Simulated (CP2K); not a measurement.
# SnNH2F (SMILES [NH2][Sn][F]): a chain of runs

Wanted: a geometry optimisation (GFN1-xTB), then vibrational wavenumbers of SnNH2F. 

The calculation is run with CP2K 2026.2.

3 further runs of the same task are left out: 1 that didn't finish, 2 set aside as unsound or not needed.

**1. The molecule**

The species is SnNH2F (5 atoms), meant as a singlet with charge 0. SMILES: `[NH2][Sn][F]`. All atoms were displaced at random from a relaxed shape. The run starts from this shape.

Bond lengths: N1–Sn2 1.986 Å, Sn2–F3 2.024 Å, N1–H4 1.071 Å, N1–H5 0.993 Å. Angles: N1–Sn2–F3 89.9°, Sn2–N1–H4 123.4°, Sn2–N1–H5 125.8°, H4–N1–H5 110.8°.

**2. A structure relaxation at GFN1-xTB (run 1)**

Input file job.inp:

```
&GLOBAL
   PROJECT_NAME job
   RUN_TYPE GEO_OPT
   PRINT_LEVEL LOW
&END GLOBAL
&MOTION
   &GEO_OPT
      OPTIMIZER LBFGS
      MAX_ITER 100
      MAX_FORCE 1.0E-04
      RMS_FORCE 6.7E-05
   &END GEO_OPT
   &PRINT
      &TRAJECTORY
         &EACH
            GEO_OPT 1
         &END EACH
      &END TRAJECTORY
      &FORCES ON
         &EACH
            GEO_OPT 1
         &END EACH
      &END FORCES
      &RESTART OFF
      &END RESTART
      &RESTART_HISTORY OFF
      &END RESTART_HISTORY
   &END PRINT
&END MOTION
&FORCE_EVAL
   METHOD Quickstep
   &DFT
      &QS
         METHOD XTB
         EPS_DEFAULT 1.0E-10
         &XTB
            GFN_TYPE 1
            CHECK_ATOMIC_CHARGES F
         &END XTB
      &END QS
      &POISSON
         PERIODIC NONE
         POISSON_SOLVER ANALYTIC
      &END POISSON
      &SCF
         SCF_GUESS ATOMIC
         EPS_SCF 1.0E-07
         MAX_SCF 80
         ADDED_MOS 4
         &DIAGONALIZATION
            ALGORITHM STANDARD
         &END DIAGONALIZATION
         &MIXING
            METHOD DIRECT_P_MIXING
            ALPHA 0.4
         &END MIXING
      &END SCF
      &PRINT
         &MOMENTS
            PERIODIC F
            REFERENCE COM
            MAX_MOMENT 1
         &END MOMENTS
         &MULLIKEN OFF
         &END MULLIKEN
         &HIRSHFELD OFF
         &END HIRSHFELD
      &END PRINT
   &END DFT
   &SUBSYS
      &CELL
         ABC 13.7 15.2 14.6
         PERIODIC NONE
      &END CELL
      &COORD
         SCALED T
         N    0.47161522   0.54411655   0.46520223
         Sn   0.51671814   0.51282984   0.59031147
         F    0.56328485   0.39482115   0.54334421
         H    0.43671515   0.60517885   0.44896853
         H    0.47834777   0.50685214   0.40968853
      &END COORD
   &END SUBSYS
&END FORCE_EVAL
```

Started as:

```
OMP_NUM_THREADS=1 cp2k.psmp -i job.inp -o job.out
```

The log of the run:

```text
CP2K| version string:                                       CP2K version 2026.2
 CP2K| Input file name                                                   job.inp

 GLOBAL| Basis set file name                                           BASIS_SET
 GLOBAL| Potential file name                                           POTENTIAL
 GLOBAL| Coordinate file name                                      __STD_INPUT__
 GLOBAL| Method name                                                        CP2K
 GLOBAL| Project name                                                        job
 GLOBAL| Run type                                                        GEO_OPT
 GLOBAL| FFT library                                                       FFTW3
 GLOBAL| Diagonalization library                                       ScaLAPACK
 GLOBAL| Global print level                                                  LOW
 GLOBAL| Total number of message passing processes                             1
 GLOBAL| Number of threads for this process                                    1
 GLOBAL| CPU model name                                                  UNKNOWN

 GENERATE|  Preliminary Number of Bonds generated:                             0
 GENERATE|  Achieved consistency in connectivity generation.

 TOTAL NUMBERS AND MAXIMUM NUMBERS

  Total number of            - Atomic kinds:                                   4
                             - Atoms:                                          5
                             - Shell sets:                                    11
                             - Shells:                                        11
                             - Primitive Cartesian functions:                 74
                             - Cartesian basis functions:                     22
                             - Spherical basis functions:                     21

  Maximum angular momentum of the orbital basis functions:                     2

 SCF PARAMETERS         Density guess:                                    ATOMIC
                        --------------------------------------------------------
                        max_scf:                                              80
                        max_scf_history:                                       0
                        max_diis:                                              4
                        --------------------------------------------------------
                        eps_scf:                                        1.00E-07
                        eps_scf_history:                                0.00E+00
                        eps_diis:                                       1.00E-01
                        eps_eigval:                                     1.00E-05
                        --------------------------------------------------------
                        level_shift [a.u.]:                             0.000000
                        added MOs                                         4    0
                        --------------------------------------------------------
                        Mixing method:                           DIRECT_P_MIXING
                        --------------------------------------------------------
                        No outer SCF

 *******************************************************************************
 ***                     STARTING GEOMETRY OPTIMIZATION                      ***
 ***                                 L-BFGS                                  ***
 *******************************************************************************

 L-BFGS| RUNNING THE L-BFGS-B CODE
 L-BFGS| Machine precision = 2.220D-16

 L-BFGS| N =           15    M =            5
 L-BFGS| This problem is unconstrained.

 L-BFGS| At X0         0 variables are exactly at the bounds

 --------------------------
 OPTIMIZATION STEP:      1
 --------------------------

 Extrapolation method: initial_guess

 Number of electrons:                                                         18
 Number of occupied orbitals:                                                  9
 Number of molecular orbitals:                                                13

 Number of orbital functions:                                                 21
 Number of independent orbital functions:                                     21

 SCF WAVEFUNCTION OPTIMIZATION

  Step     Update method      Time    Convergence         Total energy    Change
  ------------------------------------------------------------------------------
     1 P_Mix/Diag. 0.40E+00    0.0     0.90166531       -11.8385353545 -1.18E+01
     2 P_Mix/Diag. 0.40E+00    0.0     0.31609760       -11.8548125646 -1.63E-02
     3 P_Mix/Diag. 0.40E+00    0.0     0.07492419       -11.8968952008 -4.21E-02
     4 DIIS/Diag.  0.51E-02    0.0     0.04700471       -11.9217928348 -2.49E-02
     5 DIIS/Diag.  0.47E-02    0.0     0.00265654       -11.9590429988 -3.73E-02
     6 DIIS/Diag.  0.20E-02    0.0     0.00133733       -11.9590572057 -1.42E-05
     7 DIIS/Diag.  0.16E-02    0.0     0.00142715       -11.9590574650 -2.59E-07
     8 DIIS/Diag.  0.49E-04    0.0     0.00003619       -11.9590599169 -2.45E-06
     9 DIIS/Diag.  0.88E-05    0.0     0.00001187       -11.9590599180 -1.10E-09
    10 DIIS/Diag.  0.74E-05    0.0     0.00000537       -11.9590599180 -2.20E-11
    11 DIIS/Diag.  0.58E-06    0.0     0.00000051       -11.9590599181 -6.61E-11
    12 DIIS/Diag.  0.85E-07    0.0     0.00000016       -11.9590599181 -3.66E-13
    13 DIIS/Diag.  0.83E-07    0.0     0.00000007       -11.9590599181 -3.55E-15

  *** SCF run converged in    13 steps ***

[... 10 lines left out ...]
 TB_DIPOLE| Ref. Point [Bohr]      13.39994935      14.40968510      15.75381522
[... 38 lines left out ...]
  Dispersion energy:                                           -0.00106189551713
[... 39 lines left out ...]
  Repulsive potential energy:                                   0.06249624371001
[... 26 lines left out ...]
  Step     Update method      Time    Convergence         Total energy    Change
[... 26 lines left out ...]
 TB_DIPOLE| Moment [a.u.]          -0.40233178       1.28774798       0.72296272
[... 28 lines left out ...]
 OPT| Convergence limit for RMS gradient                            0.0000670000
[... 43 lines left out ...]
 TB_DIPOLE| Dipole type                                             non-periodic
[... 26 lines left out ...]
 OPT| Convergence limit for maximum gradient                        0.0001000000
[... 41 lines left out ...]
  Dispersion energy:                                           -0.00105078726908
[... 27 lines left out ...]
 OPT| Convergence limit for RMS step size                           0.0015000000
[... 42 lines left out ...]
  Electronic energy:                                            0.06585099374235
[... 25 lines left out ...]
 OPT| Convergence limit for maximum step size                       0.0030000000
[... 44 lines left out ...]
  Core Hamiltonian energy:                                    -12.06793190029066
[... 12 lines left out ...]
 TB_DIPOLE| Derivative [a.u.]       0.00000000       0.00000000       0.00000000
[... 46 lines left out ...]
  Step     Update method      Time    Convergence         Total energy    Change
[... 23 lines left out ...]
 TB_DIPOLE| Moment [a.u.]          -0.36913279       1.20562449       0.74250528
[... 28 lines left out ...]
 OPT| Convergence limit for RMS gradient                            0.0000670000
[... 41 lines left out ...]
 TB_DIPOLE| Dipole type                                             non-periodic
[... 26 lines left out ...]
 OPT| Convergence limit for maximum gradient                        0.0001000000
[... 40 lines left out ...]
  Dispersion energy:                                           -0.00104736461845
[... 27 lines left out ...]
 OPT| Convergence limit for RMS step size                           0.0015000000
[... 42 lines left out ...]
  Electronic energy:                                            0.06621342541092
[... 25 lines left out ...]
 OPT| Convergence limit for maximum step size                       0.0030000000
[... 44 lines left out ...]
  Core Hamiltonian energy:                                    -12.06785618511091
[... 12 lines left out ...]
 TB_DIPOLE| Derivative [a.u.]       0.00000000       0.00000000       0.00000000
[... 46 lines left out ...]
  Step     Update method      Time    Convergence         Total energy    Change
[... 23 lines left out ...]
 TB_DIPOLE| Moment [a.u.]          -0.38147245       1.20531745       0.72237543
[... 28 lines left out ...]
 OPT| Convergence limit for RMS gradient                            0.0000670000
[... 41 lines left out ...]
 TB_DIPOLE| Dipole type                                             non-periodic
[... 26 lines left out ...]
 OPT| Convergence limit for maximum gradient                        0.0001000000
[... 40 lines left out ...]
  Dispersion energy:                                           -0.00104671238170
[... 27 lines left out ...]
 OPT| Convergence limit for RMS step size                           0.0015000000
[... 42 lines left out ...]
  Electronic energy:                                            0.06594850592548
[... 25 lines left out ...]
 OPT| Convergence limit for maximum step size                       0.0030000000
[... 46 lines left out ...]
  Core Hamiltonian energy:                                    -12.06780688592361
[... 12 lines left out ...]
 TB_DIPOLE| Derivative [a.u.]       0.00000000       0.00000000       0.00000000
[... 46 lines left out ...]
  Step     Update method      Time    Convergence         Total energy    Change
[... 23 lines left out ...]
 TB_DIPOLE| Moment [a.u.]          -0.39682990       1.22286092       0.70328440
[... 28 lines left out ...]
 OPT| Convergence limit for RMS gradient                            0.0000670000
[... 41 lines left out ...]
 TB_DIPOLE| Dipole type                                             non-periodic
[... 26 lines left out ...]
 OPT| Convergence limit for maximum gradient                        0.0001000000
[... 39 lines left out ...]
  Dispersion energy:                                           -0.00104619464284
[... 1 line left out ...]

  Total energy:                                               -11.96485060652197

 TB_DIPOLE| Dipole type                                             non-periodic
 TB_DIPOLE| Ref. Point [Bohr]      13.42932572      14.32918584      15.78349525
 TB_DIPOLE| Moment [a.u.]          -0.39653670       1.22213730       0.70375643
 TB_DIPOLE| Moment [Debye]         -1.00789567       3.10636288       1.78877025
 TB_DIPOLE| Derivative [a.u.]       0.00000000       0.00000000       0.00000000

 ENERGY| Total FORCE_EVAL ( QS ) energy [hartree]            -11.964850606521978

 L-BFGS| At iterate   18    f= -1.19649D+01    |proj g|=  9.47250D-05

 OPT| **************************************************************************
 OPT| Step number                                                             18
 OPT| Optimization method                                                  LBFGS
 OPT| Total energy [hartree]                                      -11.9648506065
 OPT| Effective energy change [hartree]                            -0.0000000813
 OPT| Decrease in energy                                                     YES
 OPT| Used time [s]                                                        0.019
 OPT|
 OPT| Maximum step size                                             0.0007635127
 OPT| Convergence limit for maximum step size                       0.0030000000
 OPT| Maximum step size is converged                                         YES
 OPT|
 OPT| RMS step size                                                 0.0003426617
 OPT| Convergence limit for RMS step size                           0.0015000000
 OPT| RMS step size is converged                                             YES
 OPT|
 OPT| Maximum gradient                                              0.0000947250
 OPT| Convergence limit for maximum gradient                        0.0001000000
 OPT| Maximum gradient is converged                                          YES
 OPT|
 OPT| RMS gradient                                                  0.0000360238
 OPT| Convergence limit for RMS gradient                            0.0000670000
 OPT| RMS gradient is converged                                              YES
 OPT| **************************************************************************
 OPT| Estimated peak process memory after this step [MiB]                    153

 *******************************************************************************
 ***                    GEOMETRY OPTIMIZATION COMPLETED                      ***
 *******************************************************************************

 write_final_structure: Optimization converged, writing XYZ file gladly:
  job-FINAL-1_18.xyz

 write_final_structure: Optimization converged, writing CIF file gladly:
  job-FINAL-1_18.cif

 write_final_structure: Done!

                    Reevaluating energy at the minimum

 Extrapolation method: ASPC

 Number of electrons:                                                         18
 Number of occupied orbitals:                                                  9
 Number of molecular orbitals:                                                13

 Number of orbital functions:                                                 21
 Number of independent orbital functions:                                     21

 SCF WAVEFUNCTION OPTIMIZATION

  Step     Update method      Time    Convergence         Total energy    Change
  ------------------------------------------------------------------------------
     1 P_Mix/Diag. 0.40E+00    0.0     0.00088730       -11.9648500579 -1.20E+01
     2 P_Mix/Diag. 0.40E+00    0.0     0.00054269       -11.9648502774 -2.19E-07
     3 DIIS/Diag.  0.12E-04    0.0     0.00032602       -11.9648504092 -1.32E-07
     4 DIIS/Diag.  0.18E-04    0.0     0.00008864       -11.9648506064 -1.97E-07
     5 DIIS/Diag.  0.13E-03    0.0     0.00010246       -11.9648506015  4.97E-09
     6 DIIS/Diag.  0.99E-06    0.0     0.00000077       -11.9648506065 -5.07E-09
     7 DIIS/Diag.  0.33E-07    0.0     0.00000003       -11.9648506065 -2.95E-13

  *** SCF run converged in     7 steps ***

  Core Hamiltonian energy:                                    -12.06777959124918
  Repulsive potential energy:                                   0.04373809581413
  Electronic energy:                                            0.06604814001510
  DFTB3 3rd order energy:                                      -0.00581105645920
  Dispersion energy:                                           -0.00104619464284
  Correction for halogen bonding:                               0.00000000000000

  Total energy:                                               -11.96485060652197

 TB_DIPOLE| Dipole type                                             non-periodic
 TB_DIPOLE| Ref. Point [Bohr]      13.42932572      14.32918584      15.78349525
 TB_DIPOLE| Moment [a.u.]          -0.39653672       1.22213733       0.70375642
 TB_DIPOLE| Moment [Debye]         -1.00789570       3.10636295       1.78877022
 TB_DIPOLE| Derivative [a.u.]       0.00000000       0.00000000       0.00000000

 ENERGY| Total FORCE_EVAL ( QS ) energy [hartree]            -11.964850606521974

 MEMORY| Estimated peak process memory [MiB]                                 153

 -------------------------------------------------------------------------------
 -                                                                             -
 -                                T I M I N G                                  -
 -                                                                             -
 -------------------------------------------------------------------------------
 SUBROUTINE                       CALLS  ASD         SELF TIME        TOTAL TIME
                                MAXIMUM       AVERAGE  MAXIMUM  AVERAGE  MAXIMUM
 CP2K                                 1  1.0    0.005    0.005    0.576    0.576
 cp_geo_opt                           1  2.0    0.000    0.000    0.464    0.464
 geoopt_lbfgs                         1  3.0    0.001    0.001    0.464    0.464
 cp_eval_at                          22  5.0    0.003    0.003    0.454    0.454
 cp_opt_gopt_step                    18  4.0    0.003    0.003    0.446    0.446
 qs_forces                           21  6.0    0.002    0.002    0.434    0.434
 qs_energies                         22  6.9    0.001    0.001    0.425    0.425
 scf_env_do_scf                      22  7.9    0.001    0.001    0.305    0.305
 scf_env_do_scf_inner_loop          191  8.9    0.011    0.011    0.304    0.304
 qs_scf_new_mos                     191  9.9    0.002    0.002    0.249    0.249
 cp_dbcsr_plus_fm_fm_t              234 11.8    0.002    0.002    0.177    0.177
 calculate_dm_sparse                213 10.9    0.001    0.001    0.162    0.162
 dbcsr_multiply_generic             308 12.8    0.009    0.009    0.159    0.159
 qs_init_subsys                       1  2.0    0.003    0.003    0.106    0.106
 qs_dispersion_pairpot_init           1  3.0    0.094    0.094    0.094    0.094
 -------------------------------------------------------------------------------

 -------------------------------------------------------------------------------
```

Run time: 0.94 s. Hardware: 1 thread of Arm Neoverse N1, shared host; peak memory 0.15 GiB.

Steps, from the record of the run:

| step | energy from the first frame kept (eV) | largest force (eV/Å) |
| --- | --- | --- |
| 1 | 0.0000 | 0.6896 |
| 2 | -0.0111 | 0.4330 |
| 3 | -0.0221 | 0.2226 |
| 4 | -0.0254 | 0.1001 |
| 5 | -0.0263 | 0.0703 |
| 6 | -0.0269 | 0.0832 |
| 7 | -0.0277 | 0.1610 |
| 8 | -0.0279 | 0.1716 |
| 9 | -0.0283 | 0.0397 |
| 10 | -0.0284 | 0.0311 |
| 11 | -0.0285 | 0.0421 |
| 12 | -0.0289 | 0.0606 |
| 13 | -0.0290 | 0.1421 |
| 14 | -0.0295 | 0.0447 |
| 15 | -0.0296 | 0.0223 |
| 16 | -0.0296 | 0.0248 |
| 17 | -0.0296 | 0.0169 |
| 18 | -0.0296 | 0.0060 |
| 19 | -0.0296 | 0.0060 |

After the run. Bond lengths: N1–Sn2 2.059 Å, Sn2–F3 1.970 Å, N1–H4 1.003 Å, N1–H5 1.003 Å. Angles: N1–Sn2–F3 93.9°, Sn2–N1–H4 125.5°, Sn2–N1–H5 125.3°, H4–N1–H5 109.2°.

(Continued in part 2 of 2.)
